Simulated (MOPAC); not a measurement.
**AlSi2PNH9 (SMILES [NH2][AlH][PH][SiH2][SiH3]) at PM7-HH(7 orbitals) (active occupied 4, ci CIS, root 1)**

What is the energy change on altering one bond length of AlSi2PNH9 at PM7-HH(7 orbitals) (active occupied 4, ci CIS, root 1)? 

The results are computed with MOPAC 23.2.5.

9 further runs of the same task are left out: 5 that didn't finish, 4 set aside as unsound or not needed.

## (1) The structure to begin with

The species is AlSi2PNH9 (14 atoms), meant as a singlet with charge 0. As SMILES, `[NH2][AlH][PH][SiH2][SiH3]`. The shape comes from a force field and isn't a relaxed structure. This is one conformer, not always the lowest.

Bond lengths: N1–Al2 1.864 Å, Al2–P3 2.305 Å, P3–Si4 2.230 Å, Si4–Si5 2.291 Å, N1–H6 1.085 Å, N1–H7 1.042 Å, Al2–H8 1.550 Å, P3–H9 1.504 Å, Si4–H10 1.472 Å, Si4–H11 1.386 Å, Si5–H12 1.461 Å, Si5–H13 1.465 Å, Si5–H14 1.454 Å. Some angles: N1–Al2–P3 118.7°, Al2–P3–Si4 97.3°, P3–Si4–Si5 106.9°, N1–Al2–H8 121.7°, P3–Al2–H8 119.6°, Al2–N1–H6 108.9°, Al2–N1–H7 111.4°, Al2–P3–H9 94.8°, Si4–P3–H9 94.0°, P3–Si4–H10 107.8°.

## (2) The excited states at PM7-HH(7 orbitals) (active occupied 4, ci CIS, root 1)

The input, mol.xyz:

```xyz
14
PM7-HH excited
N     -1.348500     2.102200     1.158900
Al    -1.257900     0.298100     1.616800
P      0.803900    -0.731800     1.661700
Si     1.425700    -0.212000    -0.415300
Si     0.177700    -1.513100    -1.829500
H     -1.932200     2.204300     0.249900
H     -0.403800     2.487600     0.946000
H     -2.530000    -0.522700     1.949000
H      1.515100     0.440100     2.281400
H      1.063000     1.194700    -0.654300
H      2.775300    -0.464800    -0.606400
H     -1.240100    -1.251700    -1.590000
H      0.490300    -1.151800    -3.214100
H      0.448600    -2.908400    -1.525200
```

The input, alh9npsi2.mop:

```
C.I.=(7,4) GEO-OK CIS 1SCF MECI PM7-HH AUX(PRECISION=9) THREADS=1
PM7-HH excited

N  -1.34850 1  2.10220 1  1.15890 1
Al -1.25790 1  0.29810 1  1.61680 1
P   0.80390 1 -0.73180 1  1.66170 1
Si  1.42570 1 -0.21200 1 -0.41530 1
Si  0.17770 1 -1.51310 1 -1.82950 1
H  -1.93220 1  2.20430 1  0.24990 1
H  -0.40380 1  2.48760 1  0.94600 1
H  -2.53000 1 -0.52270 1  1.94900 1
H   1.51510 1  0.44010 1  2.28140 1
H   1.06300 1  1.19470 1 -0.65430 1
H   2.77530 1 -0.46480 1 -0.60640 1
H  -1.24010 1 -1.25170 1 -1.59000 1
H   0.49030 1 -1.15180 1 -3.21410 1
H   0.44860 1 -2.90840 1 -1.52520 1
```

Run with:

```sh
$ obabel mol.xyz -omop -xk "C.I.=(7,4) GEO-OK CIS 1SCF MECI PM7-HH AUX(PRECISION=9) THREADS=1" -O alh9npsi2.mop
$ mopac alh9npsi2.mop
```

alh9npsi2.out:

```text
MOPAC v23.2.5
PM7-HH CALCULATION RESULTS
[...]
           Empirical Formula: H9 N Al P Si2  =    14 atoms
      MOLECULAR POINT GROUP   :   C1
[...]
     SCF FIELD WAS ACHIEVED
[...]
          FINAL HEAT OF FORMATION =         76.36601 KCAL/MOL =     319.51537 KJ/MOL
          COSMO AREA              =        181.73 SQUARE ANGSTROMS
          COSMO VOLUME            =        196.64 CUBIC ANGSTROMS
          IONIZATION POTENTIAL    =         11.025470 EV          STATE:   1 SINGLET A
          HOMO LUMO ENERGIES (EV) =        -11.025 -2.232
          NO. OF FILLED LEVELS    =         15
          MOLECULAR WEIGHT        =        137.2041         POINT GROUP:  C1
[...]
                             CARTESIAN COORDINATES
   1    N       -1.348500000     2.102200000     1.158900000
   2   Al       -1.257900000     0.298100000     1.616800000
   3    P        0.803900000    -0.731800000     1.661700000
   4   Si        1.425700000    -0.212000000    -0.415300000
   5   Si        0.177700000    -1.513100000    -1.829500000
   6    H       -1.932200000     2.204300000     0.249900000
   7    H       -0.403800000     2.487600000     0.946000000
   8    H       -2.530000000    -0.522700000     1.949000000
   9    H        1.515100000     0.440100000     2.281400000
  10    H        1.063000000     1.194700000    -0.654300000
  11    H        2.775300000    -0.464800000    -0.606400000
  12    H       -1.240100000    -1.251700000    -1.590000000
  13    H        0.490300000    -1.151800000    -3.214100000
[...]
              NET ATOMIC CHARGES AND DIPOLE CONTRIBUTIONS
  ATOM NO.   TYPE          CHARGE      No. of ELECS.   s-Pop       p-Pop       d-Pop
    1          N          -0.626746        5.6267     1.59453     4.03222
    2         Al           0.370598        2.6294     0.33006     1.57700     0.72235
    3          P          -0.797463        5.7975     1.69691     4.06073     0.03982
    4         Si          -0.076321        4.0763     0.83432     3.06856     0.17344
    5         Si           0.022041        3.9780     0.91921     2.95748     0.10127
    6          H           0.308547        0.6915     0.69145
    7          H           0.293754        0.7062     0.70625
    8          H          -0.113977        1.1140     1.11398
    9          H           0.285225        0.7148     0.71478
   10          H           0.071198        0.9288     0.92880
   11          H           0.101149        0.8989     0.89885
   12          H           0.044746        0.9553     0.95525
[...]
 DIPOLE           X         Y         Z       TOTAL
 POINT-CHG.    -0.027     3.315    -5.406     6.342
 HYBRID         1.266     0.116     0.706     1.454
 SUM            1.239     3.431    -4.700     5.950
[...]
 * JOB ENDED NORMALLY *
[...]
```

Wall time 0.11 s (1 thread of Arm Neoverse N1, shared host).

The roots found:

| excited state | energy (eV) | label |
| --- | --- | --- |
| 1 | 3.532 | triplet |
| 2 | 4.129 | singlet |
| 3 | 4.178 | triplet |
| 4 | 4.457 | triplet |
| 5 | 4.521 | singlet |
| 6 | 5.152 | singlet |
| 7 | 5.282 | triplet |
| 8 | 5.484 | triplet |
| 9 | 5.709 | singlet |
| 10 | 6.033 | triplet |
| 11 | 6.267 | singlet |
| 12 | 6.389 | singlet |
| 13 | 6.476 | triplet |
| 14 | 6.545 | triplet |
| 15 | 6.657 | singlet |
| 16 | 6.891 | singlet |
| 17 | 7.039 | triplet |
| 18 | 7.155 | singlet |
| 19 | 7.348 | triplet |
| 20 | 7.437 | singlet |

## (3) The distorted shape, same level

The input, mol.xyz:

```xyz
14
AlH9NPSi2
N     -1.202767     2.076709     1.385851
Al    -1.112167     0.272609     1.843751
P      0.949633    -0.757291     1.888651
Si     1.571433    -0.237491    -0.188349
Si     0.323433    -1.538591    -1.602549
H     -1.932200     2.204300     0.249900
H     -0.258067     2.462109     1.172951
H     -2.384267    -0.548191     2.175951
H      1.660833     0.414609     2.508351
H      1.208733     1.169209    -0.427349
H      2.921033    -0.490291    -0.379449
H     -1.094367    -1.277191    -1.363049
H      0.636033    -1.177291    -2.987149
H      0.594333    -2.933891    -1.298249
```

The input, job.mop:

```
SINGLET CIS 1SCF MECI C.I.=(7,4) GEO-OK PM7-HH AUX(PRECISION=9) THREADS=1
AlH9NPSi2

N  -1.20277 1  2.07671 1  1.38585 1
Al -1.11217 1  0.27261 1  1.84375 1
P   0.94963 1 -0.75729 1  1.88865 1
Si  1.57143 1 -0.23749 1 -0.18835 1
Si  0.32343 1 -1.53859 1 -1.60255 1
H  -1.93220 1  2.20430 1  0.24990 1
H  -0.25807 1  2.46211 1  1.17295 1
H  -2.38427 1 -0.54819 1  2.17595 1
H   1.66083 1  0.41461 1  2.50835 1
H   1.20873 1  1.16921 1 -0.42735 1
H   2.92103 1 -0.49029 1 -0.37945 1
H  -1.09437 1 -1.27719 1 -1.36305 1
H   0.63603 1 -1.17729 1 -2.98715 1
H   0.59433 1 -2.93389 1 -1.29825 1
```

Run with:

```sh
$ obabel mol.xyz -omop -xk "SINGLET CIS 1SCF MECI C.I.=(7,4) GEO-OK PM7-HH AUX(PRECISION=9) THREADS=1" -O job.mop
$ mopac job.mop
```

job.out:

```text
MOPAC v23.2.5
PM7-HH CALCULATION RESULTS
[...]
           Empirical Formula: H9 N Al P Si2  =    14 atoms
      MOLECULAR POINT GROUP   :   C1
[...]
     SCF FIELD WAS ACHIEVED
[...]
          FINAL HEAT OF FORMATION =         97.79386 KCAL/MOL =     409.16951 KJ/MOL
          COSMO AREA              =        183.08 SQUARE ANGSTROMS
          COSMO VOLUME            =        198.56 CUBIC ANGSTROMS
          IONIZATION POTENTIAL    =         10.959658 EV          STATE:   1 SINGLET A
          HOMO LUMO ENERGIES (EV) =        -10.960 -2.166
          NO. OF FILLED LEVELS    =         15
          MOLECULAR WEIGHT        =        137.2041         POINT GROUP:  C1
[...]
                             CARTESIAN COORDINATES
   1    N       -1.202770000     2.076710000     1.385850000
   2   Al       -1.112170000     0.272610000     1.843750000
   3    P        0.949630000    -0.757290000     1.888650000
   4   Si        1.571430000    -0.237490000    -0.188350000
   5   Si        0.323430000    -1.538590000    -1.602550000
   6    H       -1.932200000     2.204300000     0.249900000
   7    H       -0.258070000     2.462110000     1.172950000
   8    H       -2.384270000    -0.548190000     2.175950000
   9    H        1.660830000     0.414610000     2.508350000
  10    H        1.208730000     1.169210000    -0.427350000
  11    H        2.921030000    -0.490290000    -0.379450000
  12    H       -1.094370000    -1.277190000    -1.363050000
  13    H        0.636030000    -1.177290000    -2.987150000
[...]
              NET ATOMIC CHARGES AND DIPOLE CONTRIBUTIONS
  ATOM NO.   TYPE          CHARGE      No. of ELECS.   s-Pop       p-Pop       d-Pop
    1          N          -0.661731        5.6617     1.64065     4.02108
    2         Al           0.354094        2.6459     0.32751     1.59911     0.71928
    3          P          -0.803297        5.8033     1.69706     4.06647     0.03977
    4         Si          -0.075171        4.0752     0.83438     3.06737     0.17343
    5         Si           0.020959        3.9790     0.91899     2.95872     0.10133
    6          H           0.362823        0.6372     0.63718
    7          H           0.295345        0.7047     0.70466
    8          H          -0.112191        1.1122     1.11219
    9          H           0.286700        0.7133     0.71330
   10          H           0.071013        0.9290     0.92899
   11          H           0.101453        0.8985     0.89855
   12          H           0.043640        0.9564     0.95636
[...]
 DIPOLE           X         Y         Z       TOTAL
 POINT-CHG.    -0.480     3.609    -6.033     7.047
 HYBRID         1.374     0.066     0.898     1.643
 SUM            0.894     3.674    -5.136     6.378
[...]
 * JOB ENDED NORMALLY *
[...]
```

It took 0.09 s on 1 thread of Arm Neoverse N1, shared host.

The roots found:

| excited state | energy (eV) | label |
| --- | --- | --- |
| 1 | 3.421 | triplet |
| 2 | 3.982 | singlet |
| 3 | 4.182 | triplet |
| 4 | 4.458 | triplet |
| 5 | 4.533 | singlet |
| 6 | 5.171 | singlet |
| 7 | 5.255 | triplet |
| 8 | 5.460 | triplet |
| 9 | 5.679 | singlet |
| 10 | 6.018 | triplet |
| 11 | 6.247 | singlet |
| 12 | 6.355 | singlet |
| 13 | 6.396 | triplet |
| 14 | 6.530 | triplet |
| 15 | 6.555 | singlet |
| 16 | 6.901 | singlet |
| 17 | 7.045 | triplet |
| 18 | 7.150 | singlet |
| 19 | 7.226 | triplet |
| 20 | 7.327 | singlet |

## (4) Outcome

Level: PM7-HH(7 orbitals) (active occupied 4, ci CIS, root 1).

```
                                                          quantity          value
                                        first shape: dipole moment         5.95 D
                                          first shape: HOMO energy      -11.03 eV
                                          first shape: LUMO energy       -2.23 eV
                                        first shape: HOMO–LUMO gap        8.79 eV
                                    first shape: heat of formation  76.4 kcal/mol
    first shape: lowest excitation energy within this active space        3.53 eV
                                    distorted shape: dipole moment         6.38 D
                                      distorted shape: HOMO energy      -10.96 eV
                                      distorted shape: LUMO energy       -2.17 eV
                                    distorted shape: HOMO–LUMO gap        8.79 eV
                                distorted shape: heat of formation  97.8 kcal/mol
distorted shape: lowest excitation energy within this active space        3.42 eV
 energy change with the N1–H6 bond stretched from 1.085 to 1.356 Å       0.929 eV
```

In words: With the N1–H6 bond stretched from 1.085 to 1.356 Å the energy rises by 0.93 eV (21.4 kcal/mol). The first shape isn't relaxed at this level, so the change isn't measured from a minimum.
